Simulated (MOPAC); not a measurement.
# CH3FMoO3 (SMILES C[O][Mo](=[O])(=[O])[F]) at PM6-D3

What is the vertical ionisation energy of CH3FMoO3 at PM6-D3? 

Program for the calculation: MOPAC 23.2.5.

1 further run of the same task is left out (set aside as unsound or not needed).

### 1 The system as given

CH3FMoO3: 9 atoms, total charge 0, spin state singlet. As SMILES, `C[O][Mo](=[O])(=[O])[F]`. Geometry: optimised at PM6-D3. This is one conformer, not always the lowest.

Bond lengths: C1–O2 1.404 Å, O2–Mo3 1.842 Å, Mo3–O4 1.690 Å, Mo3–O5 1.690 Å, Mo3–F6 1.875 Å, C1–H7 1.101 Å, C1–H8 1.101 Å, C1–H9 1.101 Å. Some angles: C1–O2–Mo3 168.1°, O2–Mo3–O4 111.6°, O2–Mo3–O5 111.6°, O2–Mo3–F6 110.6°, O4–Mo3–O5 107.9°, O4–Mo3–F6 107.5°, O5–Mo3–F6 107.5°, O2–C1–H7 107.9°, O2–C1–H8 107.9°, O2–C1–H9 106.9°.

### 2 Vibrational wavenumbers at PM6-D3

input.mop

```
PM6-D3 THERMO(298,398,100) FORCE AUX(PRECISION=6) THREADS=1
CH3FMoO3 frequencies

C      0.389140 1    -1.263260 1     1.139268 1
O      0.100073 1    -0.125892 1     0.368867 1
Mo    -0.160412 1     1.150534 1    -0.933543 1
O     -1.270270 1     0.633154 1    -2.098370 1
O      1.282515 1     1.536009 1    -1.724696 1
F     -0.830163 1     2.731676 1    -0.181472 1
H      1.460648 1    -1.489198 1     1.021924 1
H     -0.236411 1    -2.091062 1     0.769942 1
H      0.145561 1    -1.013883 1     2.183715 1
```

On the command line:

```bash
$ mopac input.mop
```

input.out:

```text
MOPAC v23.2.5
PM6-D3 CALCULATION RESULTS
[...]
           Empirical Formula: C H3 O3 Mo F  =     9 atoms
      MOLECULAR POINT GROUP   :   Cs
[...]
 DIPOLE           X         Y         Z       TOTAL
 POINT-CHG.    -5.777    -0.128    -0.001     5.778
 HYBRID         0.681    -1.197     0.001     1.377
 SUM           -5.096    -1.325    -0.000     5.265
          GRADIENT NORM =   0.09070
[...]
          ZERO POINT ENERGY      28.196 KCAL/MOL
[...]
 FREQUENCY            83.68         C 1 -- H 9         +34.1% (644.4%)      0.0%
[...]
 FREQUENCY            83.99         C 1 -- O 2         +29.0% (552.8%)      0.0%
[...]
 FREQUENCY          1346.93         C 1 -- H 7         +31.6% ( 51.5%)      0.2%
[...]
 FREQUENCY          2663.20         C 1 -- H 8         +49.1% ( 72.2%)     97.9%
[...]
 FREQUENCY          2666.84         C 1 -- H 9         +62.2% ( 81.3%)     99.7%
[...]
 FREQUENCY          2735.32         C 1 -- H 9         +36.6% ( 58.2%)     96.7%
[...]
   TEMP. (K)   PARTITION FUNCTION   H.O.F.    ENTHALPY  HEAT CAPACITY ENTROPY
                                   KCAL/MOL   CAL/MOLE    CAL/K/MOL  CAL/K/MOL
 298.00  VIB.     0.2266D+03                  3383.1295    19.1526    22.1298
         ROT.     0.2677D+06                   888.2803     2.9808    27.8158
         INT.     0.6065D+08                  4271.4098    22.1334    49.9456
         TRA.     0.2295D+28                  1480.4672     4.9680    41.4341
         TOT.                     -201.032    5751.8770    27.1014    91.3797
 298.00  VIB.     0.2266D+03                  3383.1295    19.1526    22.1298
         ROT.     0.2677D+06                   888.2803     2.9808    27.8158
[...]
           FORCE CONSTANT IN CARTESIAN COORDINATES (Millidynes/A)
    ATOM   CHEMICAL       X               Y               Z
   NUMBER   SYMBOL  FORCE CONSTANT  FORCE CONSTANT  FORCE CONSTANT
      1       C        6.832384        6.238630        6.163021
      2       O        9.323534        1.275547        0.917650
      3      Mo        6.954718        7.415299        9.403627
      4       O        0.732173        2.014945        4.551461
      5       O        0.733051        1.997503        4.568026
      6       F        1.091206        2.554046        0.167059
      7       H        1.153826        1.288435        2.876240
      8       H        1.154425        1.297349        2.866728
      9       H        1.116414        3.687756        0.518710
[...]
 * JOB ENDED NORMALLY *
[...]
```

Run time: 0.28 s. Hardware: 1 thread of Arm Neoverse N1, shared host.

### 3 The doublet cation: a single-point energy at PM6-D3

mol.mop

```
DISP 1SCF UHF CHARGE=1 DOUBLET PM6-D3 AUX(PRECISION=6) THREADS=1
CH3FMoO3 charge 1

C      0.389140 1    -1.263260 1     1.139268 1
O      0.100073 1    -0.125892 1     0.368867 1
Mo    -0.160412 1     1.150534 1    -0.933543 1
O     -1.270270 1     0.633154 1    -2.098370 1
O      1.282515 1     1.536009 1    -1.724696 1
F     -0.830163 1     2.731676 1    -0.181472 1
H      1.460648 1    -1.489198 1     1.021924 1
H     -0.236411 1    -2.091062 1     0.769942 1
H      0.145561 1    -1.013883 1     2.183715 1
```

On the command line:

```bash
$ mopac mol.mop
```

mol.out:

```text
MOPAC v23.2.5
PM6-D3 CALCULATION RESULTS
[...]
           Empirical Formula: C H3 O3 Mo F  =     9 atoms
      MOLECULAR POINT GROUP   :   Cs
[...]
     SCF FIELD WAS ACHIEVED
[...]
                              SUM =         40.90131 KCAL/MOL = FINAL HEAT OF FORMATION
          TOTAL ENERGY            =      -1694.36011 EV
          ELECTRONIC ENERGY       =      -4784.12246 EV
          CORE-CORE REPULSION     =       3089.76235 EV
          COSMO AREA              =        131.34 SQUARE ANGSTROMS
          COSMO VOLUME            =        119.20 CUBIC ANGSTROMS
          IONIZATION POTENTIAL    =         16.338409 EV
          ALPHA SOMO LUMO (EV)    =        -16.571 -6.528
          BETA  SOMO LUMO (EV)    =        -16.338 -9.741
          NO. OF ALPHA ELECTRONS  =         19
          NO. OF BETA  ELECTRONS  =         18
          MOLECULAR WEIGHT        =        177.9713         POINT GROUP:  Cs
[...]
                             CARTESIAN COORDINATES
   1    C        0.389140000    -1.263260000     1.139268000
   2    O        0.100073000    -0.125892000     0.368867000
   3   Mo       -0.160412000     1.150534000    -0.933543000
   4    O       -1.270270000     0.633154000    -2.098370000
   5    O        1.282515000     1.536009000    -1.724696000
   6    F       -0.830163000     2.731676000    -0.181472000
   7    H        1.460648000    -1.489198000     1.021924000
   8    H       -0.236411000    -2.091062000     0.769942000
   9    H        0.145561000    -1.013883000     2.183715000
           Empirical Formula: C H3 O3 Mo F  =     9 atoms
      MOLECULAR POINT GROUP   :   Cs
[...]
              NET ATOMIC CHARGES AND DIPOLE CONTRIBUTIONS
  ATOM NO.   TYPE          CHARGE      No. of ELECS.   s-Pop       p-Pop       d-Pop
    1          C          -0.147318        4.1473     1.10526     3.04206
    2          O          -0.359102        6.3591     1.64868     4.71042
    3         Mo           1.383859        4.6161     0.16465     0.56459     3.88690
    4          O          -0.028060        6.0281     1.74815     4.27991
    5          O          -0.028066        6.0281     1.74817     4.27989
    6          F          -0.356117        7.3561     1.93200     5.42412
    7          H           0.174970        0.8250     0.82503
    8          H           0.174946        0.8251     0.82505
    9          H           0.184888        0.8151     0.81511
 DIPOLE           X         Y         Z       TOTAL
 POINT-CHG.     1.691    -4.843     0.148     5.132
 HYBRID        -0.501     1.221     0.475     1.403
 SUM            1.190    -3.622     0.623     3.863
[...]
                    (S**2)  =    0.872448
[...]
 * JOB ENDED NORMALLY *
[...]
```

It took 0.08 s on 1 thread of Arm Neoverse N1, shared host.

### 4 What came out

Level: PM6-D3.

```
                                          quantity            value
                  run 2, PM6-D3: heat of formation  -201.0 kcal/mol
         run 2, PM6-D3: lowest harmonic wavenumber          84 cm⁻¹
        run 2, PM6-D3: highest harmonic wavenumber        2735 cm⁻¹
                  run 2, PM6-D3: zero-point energy     118.0 kJ/mol
                      doublet cation: total energy     -62.26659 Eh
        doublet cation: HOMO energy (over α and β)        -16.34 eV
        doublet cation: LUMO energy (over α and β)         -9.74 eV
                 doublet cation: dispersion energy     -6.47 kJ/mol
                 doublet cation: heat of formation    40.9 kcal/mol
                              doublet cation: ⟨S²⟩            0.872
vertical ionisation energy (to the doublet cation)        10.491 eV
```

The vertical ionisation energy comes to 10.49 eV (242 kcal/mol). All 21 modes (run 2, PM6-D3) are real, so the shape is a minimum at this level. ⟨S²⟩ (doublet cation) is 0.87 where a pure doublet has 0.75: the reference is spin-contaminated.
